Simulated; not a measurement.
# interstitial Li in Lu: molecular dynamics, part 3 of 3

The plan is to see whether the interstitial stays in its void or moves on. The start is relaxed first. Runs: 160 steps of 1 fs under a Nosé-Hoover thermostat at 1200 K; 220 steps of 1 fs under a Langevin thermostat at 1680 K. The host cell (hcp) has 12 atoms; the extra atom is the last.

DFT PBE, plane waves, PAW, scalar-relativistic, no spin polarisation.

## Step 10: Frames and traces

One step in 9; energies are changes from step 0; msd is the mean square displacement from the start, the centre of mass held:

| time (fs) | T (K) | potential energy change (meV/atom) | msd Li (Å²) | msd Lu (Å²) |
| --- | --- | --- | --- | --- |
| 0.0 | 1551 | 0.0 | 0.000 | 0.000 |
| 9.0 | 1306 | 0.4 | 0.031 | 0.001 |
| 18.0 | 1848 | 15.8 | 0.186 | 0.005 |
| 27.0 | 1982 | 34.9 | 0.524 | 0.010 |
| 36.0 | 2072 | 21.4 | 0.739 | 0.018 |
| 45.0 | 1033 | 29.5 | 0.833 | 0.026 |
| 54.0 | 1782 | 54.8 | 1.129 | 0.034 |
| 63.0 | 1666 | 86.6 | 1.218 | 0.042 |
| 72.0 | 1294 | 87.6 | 1.311 | 0.046 |
| 81.0 | 1962 | 73.9 | 1.248 | 0.046 |
| 90.0 | 2045 | 101.8 | 1.602 | 0.048 |
| 99.0 | 1357 | 134.3 | 1.630 | 0.053 |
| 108.0 | 1907 | 120.2 | 1.392 | 0.059 |
| 117.0 | 2005 | 97.8 | 1.303 | 0.065 |
| 126.0 | 1506 | 80.9 | 1.071 | 0.069 |
| 135.0 | 1200 | 84.3 | 1.081 | 0.072 |
| 144.0 | 1684 | 90.2 | 1.026 | 0.072 |
| 153.0 | 2141 | 93.0 | 0.738 | 0.070 |
| 162.0 | 2634 | 57.4 | 0.328 | 0.067 |
| 171.0 | 2044 | 49.2 | 0.203 | 0.065 |
| 180.0 | 1949 | 64.8 | 0.283 | 0.062 |
| 189.0 | 1685 | 73.3 | 0.239 | 0.064 |
| 198.0 | 1809 | 75.9 | 0.215 | 0.072 |
| 207.0 | 2426 | 62.5 | 0.186 | 0.080 |
| 216.0 | 1630 | 69.0 | 0.260 | 0.087 |
| 220.0 | 1609 | 76.9 | 0.270 | 0.091 |

time (fs), T (K) and a bar:
```
      0.0       1551 #######
     10.0       1492 ######
     19.0       1934 ###############
     29.0       1704 ##########
     38.0       1677 ##########
     48.0       1555 #######
     57.0       1638 #########
     67.0       1245 #
     77.0       1561 #######
     86.0       1832 #############
     96.0       1444 #####
    105.0       1758 ###########
    115.0       2222 ####################
    124.0       1753 ###########
    134.0       1193 
    143.0       1617 ########
    153.0       2141 ###################
    163.0       2712 ##############################
    172.0       2136 ###################
    182.0       1888 ##############
    191.0       1568 #######
    201.0       1819 ############
    210.0       2607 ############################
    220.0       1609 ########
```

Pair distribution over the second half of the run:

| r (Å) | g Lu–Li |
| --- | --- |
| 0.68 | 0.00 |
| 0.84 | 0.00 |
| 1.00 | 0.00 |
| 1.16 | 0.00 |
| 1.32 | 0.00 |
| 1.48 | 0.00 |
| 1.64 | 0.00 |
| 1.80 | 0.00 |
| 1.96 | 0.13 |
| 2.12 | 0.80 |
| 2.28 | 1.60 |
| 2.44 | 2.96 |
| 2.60 | 2.14 |

## Step 11: Positions and forces

Extended XYZ, with forces in eV/Å:

```xyz
13
Lattice="7.020 0.000 0.000 -5.265 9.119 0.000 0.000 0.000 5.563" Properties=species:S:1:pos:R:3:forces:R:3 pbc="T T T" time_fs=28.0 T=1849 dE=0.4507
Lu    0.210   -0.109    0.323    1.408   -0.584   -0.556
Lu   -0.060    2.225    3.099   -0.102   -0.616   -0.294
Lu   -1.666    3.339    0.261    0.035   -0.640   -0.009
Lu   -1.726    5.031    2.967   -0.231    0.461   -0.241
Lu   -3.446    5.921   -0.067   -0.672    0.526    0.335
Lu   -3.410    7.874    2.658   -0.212    0.260   -0.058
Lu    3.123   -0.461   -0.345    0.078    0.567    0.921
Lu    3.196    2.044    2.885    1.128   -0.248   -0.120
Lu    1.853    3.266    0.105   -0.595   -0.880   -0.117
Lu    1.626    5.261    2.696    0.566   -0.818    0.535
Lu    0.033    6.092    0.066   -0.078    0.682   -0.085
Lu    0.053    8.190    2.948   -0.103    0.066   -0.419
Li    5.212    0.658    0.045   -1.224    1.224    0.110
13
Lattice="7.020 0.000 0.000 -5.265 9.119 0.000 0.000 0.000 5.563" Properties=species:S:1:pos:R:3:forces:R:3 pbc="T T T" time_fs=55.0 T=1824 dE=0.7596
Lu    0.221   -0.080    0.401    0.065   -0.354   -0.720
Lu   -0.085    2.262    3.024   -0.029   -0.617   -0.209
Lu   -1.799    3.286    0.235    0.484    1.439    0.369
Lu   -1.733    5.098    2.980    0.051   -0.428   -0.382
Lu   -3.278    5.958   -0.022   -1.623   -0.023    0.300
Lu   -3.354    7.694    2.669   -0.493    1.055    0.003
Lu    3.149   -0.448   -0.323    0.554    1.065    1.008
Lu    3.214    2.102    2.895    0.745   -0.461   -0.366
Lu    1.780    3.257    0.042   -0.456   -0.817   -0.160
Lu    1.590    5.175    2.616    0.789   -0.489    0.821
Lu   -0.016    6.079    0.068    0.236    0.527   -0.079
Lu    0.028    8.111    2.960    0.090    0.350   -0.489
Li    5.156    1.132   -0.265   -0.411   -1.248   -0.096
13
Lattice="7.020 0.000 0.000 -5.265 9.119 0.000 0.000 0.000 5.563" Properties=species:S:1:pos:R:3:forces:R:3 pbc="T T T" time_fs=82.0 T=2020 dE=0.9854
Lu    0.233   -0.116    0.345    0.234   -0.411   -0.511
Lu   -0.081    2.331    2.973   -0.313   -1.116   -0.084
Lu   -1.883    3.289    0.222    0.707   -0.364    0.097
Lu   -1.809    5.014    2.995    0.010   -0.251   -0.526
Lu   -3.263    5.912    0.026   -1.982    0.192   -0.097
Lu   -3.342    7.604    2.591   -0.569    1.242    0.558
Lu    3.144   -0.471   -0.338   -0.161    0.733    0.924
Lu    3.209    2.081    2.911    0.604   -0.479   -0.450
Lu    1.721    3.207    0.038   -0.375   -0.612   -0.116
Lu    1.491    5.094    2.640    1.038   -0.102    0.406
Lu   -0.077    6.075   -0.083    0.598    0.301    0.673
Lu    0.005    8.060    2.947    0.212    0.211   -1.073
Li    5.138    0.797   -0.422   -0.004    0.654    0.199
13
Lattice="7.020 0.000 0.000 -5.265 9.119 0.000 0.000 0.000 5.563" Properties=species:S:1:pos:R:3:forces:R:3 pbc="T T T" time_fs=110.0 T=1894 dE=1.4813
Lu    0.311   -0.202    0.305    0.941   -0.518   -0.436
Lu   -0.093    2.356    2.983   -0.354   -1.705    0.031
Lu   -1.935    3.344    0.247    0.919   -1.600   -0.413
Lu   -1.746    4.928    2.923   -0.671    0.458   -0.194
Lu   -3.325    5.875    0.014   -1.660    0.516   -0.425
Lu   -3.361    7.527    2.560   -0.326    1.226    0.884
Lu    3.269   -0.485   -0.369   -0.938    0.421    1.021
Lu    3.195    2.039    2.815    0.749   -0.529    0.255
Lu    1.713    3.132    0.173   -0.556   -0.425   -0.664
Lu    1.433    5.022    2.782    1.590    0.037   -0.285
Lu   -0.059    6.032   -0.188    0.463    0.327    1.227
Lu    0.019    8.012    2.831    0.172    0.117   -1.045
Li    5.317    0.552   -0.398   -0.329    1.675    0.044
13
Lattice="7.020 0.000 0.000 -5.265 9.119 0.000 0.000 0.000 5.563" Properties=species:S:1:pos:R:3:forces:R:3 pbc="T T T" time_fs=138.0 T=1352 dE=1.1148
Lu    0.291   -0.211    0.176   -0.020   -0.302   -0.793
Lu   -0.173    2.309    2.972   -0.116   -1.456   -0.005
Lu   -1.929    3.343    0.250    0.721    0.849   -0.271
Lu   -1.760    5.030    2.853   -0.396   -0.232   -0.207
Lu   -3.344    5.862   -0.108   -1.571    0.700    0.058
Lu   -3.288    7.590    2.533   -0.866    1.178    0.281
Lu    3.365   -0.428   -0.474   -0.622    0.245    1.165
Lu    3.254    2.105    2.764    0.386   -0.572    0.470
Lu    1.645    3.014    0.177   -0.276   -0.232   -0.767
Lu    1.353    4.997    2.804    1.931   -0.038   -0.682
Lu   -0.021    6.004   -0.230    0.146    0.375    1.347
Lu    0.008    7.988    2.693    0.406    0.536   -0.541
Li    5.180    1.178   -0.218    0.275   -1.051   -0.055
13
Lattice="7.020 0.000 0.000 -5.265 9.119 0.000 0.000 0.000 5.563" Properties=species:S:1:pos:R:3:forces:R:3 pbc="T T T" time_fs=165.0 T=1947 dE=0.7108
Lu    0.170   -0.250    0.116    1.184   -0.627   -1.183
Lu   -0.259    2.348    2.919    0.165   -1.356    0.323
Lu   -1.946    3.248    0.301    0.445    0.616   -1.161
Lu   -1.818    5.064    2.785   -0.165   -0.084    0.040
Lu   -3.365    5.834   -0.153   -1.348    0.942    0.247
Lu   -3.355    7.719    2.547   -0.743    0.881    0.049
Lu    3.379   -0.356   -0.496   -0.840   -0.083    0.914
Lu    3.200    2.079    2.800    0.377   -0.251    0.102
Lu    1.601    3.010    0.015   -0.124   -0.189    0.272
Lu    1.464    5.119    2.770    1.327   -0.619   -0.637
Lu   -0.014    6.029   -0.178   -0.117    0.072    0.815
Lu   -0.064    7.914    2.608    0.301    0.690   -0.005
Li    5.215    0.918    0.467   -0.462    0.010    0.224
13
Lattice="7.020 0.000 0.000 -5.265 9.119 0.000 0.000 0.000 5.563" Properties=species:S:1:pos:R:3:forces:R:3 pbc="T T T" time_fs=192.0 T=1365 dE=1.0059
Lu    0.048   -0.371    0.146    2.141   -0.117   -2.026
Lu   -0.254    2.335    2.905    0.264   -1.328    0.286
Lu   -1.965    3.286    0.312    0.663   -0.676   -1.054
Lu   -1.879    5.050    2.844    0.079    0.139    0.140
Lu   -3.357    5.903   -0.120   -1.269    0.775    0.333
Lu   -3.503    7.803    2.577   -0.272    0.609    0.090
Lu    3.273   -0.373   -0.468   -0.257    0.043    0.519
Lu    3.217    2.106    2.880    0.436   -0.203   -0.369
Lu    1.710    3.108   -0.063   -0.446   -0.550    0.742
Lu    1.527    5.078    2.765    1.022   -0.468   -0.540
Lu    0.108    5.986   -0.120   -0.781    0.097    0.164
Lu   -0.035    7.801    2.498   -0.475    0.010    1.509
Li    5.180    0.588    0.797   -1.103    1.668    0.204
13
Lattice="7.020 0.000 0.000 -5.265 9.119 0.000 0.000 0.000 5.563" Properties=species:S:1:pos:R:3:forces:R:3 pbc="T T T" time_fs=220.0 T=1609 dE=1.0000
Lu    0.031   -0.365    0.079    0.595    0.494   -1.083
Lu   -0.155    2.250    2.849   -0.032   -0.827    0.384
Lu   -2.017    3.332    0.261    1.480    0.451   -0.756
Lu   -1.923    5.122    2.921    0.514   -0.876   -0.463
Lu   -3.421    5.858   -0.181   -0.930    1.273    0.850
Lu   -3.619    7.767    2.709   -0.257    0.773   -0.649
Lu    3.261   -0.407   -0.494    0.409   -0.219    0.829
Lu    3.252    2.081    2.943    0.310    0.070   -0.350
Lu    1.874    3.114   -0.061   -1.131   -0.963    0.624
Lu    1.544    5.015    2.665    1.113   -0.736   -0.086
Lu    0.266    5.947   -0.128   -1.378   -0.141   -0.345
Lu   -0.006    7.625    2.483   -0.676    1.411    0.844
Li    4.892    1.017    0.889   -0.016   -0.709    0.201
```

Reading of run 2. Against a set 1680 K the second half averages 1899 K with a spread of 379 K (in equilibrium 13 atoms would scatter by about 380 K, over a far longer run). The farthest move is 1.30 Å against a mean nearest distance of 3.0 Å: a large displacement, and the run is too short to tell whether atoms leave their places. The interstitial Li13 strays up to 1.31 Å from where this run began and ends 0.52 Å from it (the host's drift taken out).

## Step 12: Summary of results

What follows sums up all 3 parts.

| quantity | value |
| --- | --- |
| relaxation of the start | 9 moves, 1.350 eV lower |
| run 1: length | 160 steps of 1 fs |
| run 1: temperature, first and last step | 1200 and 845 K |
| run 1: temperature, second half | mean 545 K, from 226 to 867 K |
| run 1: potential energy, second half | +103 meV/atom from this run's first step |
| run 1: largest change of the conserved energy | 0.02 meV/atom |
| run 1: mean square displacement, second half | Li 0.227, Lu 0.068 Å² |
| run 2: length | 220 steps of 1 fs |
| run 2: temperature, first and last step | 1551 and 1609 K |
| run 2: temperature, second half | mean 1899 K, from 1193 to 2865 K |
| run 2: potential energy, second half | +76 meV/atom from this run's first step |
| run 2: mean square displacement, second half | Li 0.598, Lu 0.070 Å² |

What this shows: Mean temperatures of the second halves: 545 K, 1899 K. In the last run: the interstitial Li13 strays up to 1.31 Å from where this run began and ends 0.52 Å from it (the host's drift taken out). 220 fs on 13 atoms is far too short and small for converged averages.

Wall times with 13 atoms in the input: PBE relaxation, 1.9 min; PBE dynamics run (2 runs), 18 to 35 min each. They ran on 4 threads of Intel Xeon 6975P-C (Granite Rapids). Launch command: `dft run input.yaml --threads 4 --pin off --max-ram 10240MiB --backend cpu --events-out ev --progress --plain --runs-dir out`. This isn't a like-for-like benchmark. The machines were shared, so the times are rough. The program was a development build.
